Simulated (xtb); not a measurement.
# C2H11PSi2 (SMILES C[SiH](P)C[SiH3]) at GFN1-xTB

What is the electronic atomisation energy of C2H11PSi2 at GFN1-xTB? 

Program for the calculation: xtb 6.7.1.

5 further runs of the same task are left out: 5 set aside as unsound or not needed.

## Step 1: The system as given

C2H11PSi2: 16 atoms, total charge 0, spin state singlet. SMILES: `C[SiH](P)C[SiH3]`. Geometry: relaxed at GFN2-xTB. This is one conformer, not always the lowest.

Bond lengths: C1–Si2 1.902 Å, Si2–P3 2.253 Å, Si2–C4 1.906 Å, C4–Si5 1.903 Å, C1–H6 1.086 Å, C1–H7 1.086 Å, C1–H8 1.085 Å, Si2–H9 1.480 Å, P3–H10 1.384 Å, P3–H11 1.383 Å, C4–H12 1.090 Å, C4–H13 1.089 Å, Si5–H14 1.463 Å, Si5–H15 1.467 Å, Si5–H16 1.465 Å. Some angles: C1–Si2–P3 107.1°, C1–Si2–C4 111.5°, P3–Si2–C4 108.2°, Si2–C4–Si5 115.9°, C1–Si2–H9 108.8°, P3–Si2–H9 112.2°, C4–Si2–H9 109.0°, Si2–C1–H6 110.8°, Si2–C1–H7 111.3°, Si2–C1–H8 111.3°.

## Step 2: Energy and gradient at GFN1-xTB

detailed.inp

```
$chrg 0
$spin 0
$end
```

coord

```
$coord
     -2.278216021326     -3.050906136425     -0.441402228190  c
      0.342021531296     -0.913512505905     -1.657932318179  si
      3.948658326451     -2.152265775120      0.234439423021  p
     -0.253998088411      2.531798369990     -0.793873944955  c
     -0.630261457085      3.230656885399      2.713457742350  si
     -2.319827790591     -3.060109102651      1.610783651370  h
     -2.010744185647     -4.987799825121     -1.065616561676  h
     -4.115577835039     -2.427957919442     -1.105886625392  h
      0.475039353208     -1.146326764459     -4.441782358672  h
      5.511972057570     -0.820897028537     -1.385282632918  h
      4.192451893789     -4.345859860586     -1.166868087434  h
      1.305914135684      3.667334798277     -1.516807571192  h
     -1.937366120228      3.174343046885     -1.789721818111  h
      1.608005753967      2.376330601717      4.092390895490  h
     -0.942274137522      5.965676402831      3.041230738666  h
     -2.895797416115      1.959532607669      3.672852798561  h
$end
```

Run with:

```bash
$ xtb coord -I detailed.inp --gfn 1 --grad -P 1 > xtb.out
```

The log of the run:

```text
* xtb version 6.7.1
[...]
          :  # basis functions                  60          :
[...]
          :  # electrons                        32          :
[...]
          :  Hamiltonian                  GFN1-xTB          :
[...]
          :  net charge                          0          :
          :  unpaired electrons                  0          :
[...]
   *** convergence criteria satisfied after 11 iterations ***
[...]
         ::                     SUMMARY                     ::
         :::::::::::::::::::::::::::::::::::::::::::::::::::::
         :: total energy             -16.512023345083 Eh    ::
         :: gradient norm              0.034257444278 Eh/a0 ::
         :: HOMO-LUMO gap              5.318533266712 eV    ::
         ::.................................................::
         :: SCC energy               -16.685177374376 Eh    ::
         :: -> electrostatic           0.006026998516 Eh    ::
         :: repulsion energy           0.180580093934 Eh    ::
         :: dispersion energy         -0.007426064641 Eh    ::
         :: halogen bond corr.         0.000000000000 Eh    ::
         :: add. restraining           0.000000000000 Eh    ::
         :: total charge              -0.000000000000 e     ::
         :::::::::::::::::::::::::::::::::::::::::::::::::::::
[...]
        16        2.0000           -0.3940213             -10.7219 (HOMO)
        17                         -0.1985688              -5.4033 (LUMO)
[...]
          | TOTAL ENERGY              -16.512023345083 Eh   |
          | GRADIENT NORM               0.034257444278 Eh/α |
          | HOMO-LUMO GAP               5.318533266712 eV   |
           -------------------------------------------------
[...]
```

Standard error:

```text
normal termination of xtb
```

Run time: 0.038 s. Hardware: 1 thread of Arm Neoverse V1, shared host.

## Step 3: The C atom: the energy at GFN1-xTB

coord

```
$coord
      0.000000000000      0.000000000000      0.000000000000  c
$end
```

Run the same way, it converges to -1.73932 Eh (log not shown).

## Step 4: The H atom: the energy at GFN1-xTB

.CHRG

```
0
```

.UHF

```
1
```

input.xyz

```xyz
1
H
H      0.000000     0.000000     0.000000
```

Run with:

```bash
$ xtb --gfn 1 --json --sp -P 1 -- input.xyz > input.out 2> xtb.err
```

The log of the run:

```text
* xtb version 6.7.1
[...]
          :  # basis functions                   2          :
[...]
          :  # electrons                         1          :
[...]
          :  Hamiltonian                  GFN1-xTB          :
[...]
          :  net charge                          0          :
          :  unpaired electrons                  1          :
[...]
   *** convergence criteria satisfied after 3 iterations ***
[...]
         ::                     SUMMARY                     ::
         :::::::::::::::::::::::::::::::::::::::::::::::::::::
         :: total energy              -0.401429474462 Eh    ::
         :: gradient norm              0.000000000000 Eh/a0 ::
         :: HOMO-LUMO gap              8.751550000000 eV    ::
         ::.................................................::
         :: SCC energy                -0.401429474462 Eh    ::
         :: -> electrostatic           0.000000000000 Eh    ::
         :: repulsion energy           0.000000000000 Eh    ::
         :: dispersion energy          0.000000000000 Eh    ::
         :: halogen bond corr.         0.000000000000 Eh    ::
         :: add. restraining           0.000000000000 Eh    ::
         :: total charge              -0.000000000000 e     ::
         :::::::::::::::::::::::::::::::::::::::::::::::::::::
[...]
         1        1.0000           -0.4014295             -10.9235 (HOMO)
         2                         -0.0798159              -2.1719 (LUMO)
[...]
          | TOTAL ENERGY               -0.401429474462 Eh   |
          | GRADIENT NORM               0.000000000000 Eh/α |
          | HOMO-LUMO GAP               8.751550000000 eV   |
           -------------------------------------------------
[...]
```

Standard error:

```text
normal termination of xtb
```

It took 0.013 s on 1 thread of Arm Neoverse V1, shared host.

## Step 5: The P atom: a single-point energy at GFN1-xTB

coord

```
$coord angs
     0.0000000     0.0000000     0.0000000  P
$end
```

Run the same way, it converges to -2.42143 Eh (log not shown).

## Step 6: The Si atom: a single-point energy at GFN1-xTB

start.xyz

```xyz
1

Si     0.000000     0.000000     0.000000
```

Run the same way, it converges to -1.62345 Eh (log not shown).

## Step 7: Results

At GFN1-xTB:

| quantity | value |
| --- | --- |
| molecule: total energy | -16.51202 Eh |
| molecule: dipole moment | 1.72 D |
| molecule: HOMO energy | -10.72 eV |
| molecule: LUMO energy | -5.40 eV |
| molecule: HOMO–LUMO gap | 5.32 eV |
| molecule: dispersion energy | -19.50 kJ/mol |
| molecule: largest force on an atom | 1.005 eV/Å |
| C atom: total energy | -1.73932 Eh |
| C atom: dipole moment | 0.00 D |
| C atom: HOMO energy (partly filled) | -10.05 eV |
| C atom: LUMO energy | -10.05 eV |
| H atom: total energy | -0.40143 Eh |
| H atom: dipole moment | 0.00 D |
| H atom: HOMO energy (partly filled) | -10.92 eV |
| P atom: total energy | -2.42143 Eh |
| P atom: dipole moment | 0.00 D |
| P atom: HOMO energy (partly filled) | -9.39 eV |
| P atom: LUMO energy | -0.67 eV |
| Si atom: total energy | -1.62345 Eh |
| Si atom: dipole moment | 0.00 D |
| Si atom: HOMO energy (partly filled) | -7.56 eV |
| Si atom: LUMO energy | -7.56 eV |
| electronic atomisation energy | 80.255 eV |

**Reading.** The method runs without spin polarisation, so open shells lack the exchange term that lowers high spin: such energies come out too high. The largest force (molecule) is 1.00 eV/Å: the shape isn't a stationary point for this species at this level. Taking the molecule apart into free atoms costs 80.26 eV (1851 kcal/mol), before zero-point energy and without spin-orbit coupling. Tight-binding and semi-empirical models aren't fitted to free atoms, so this value can be far from the true one.
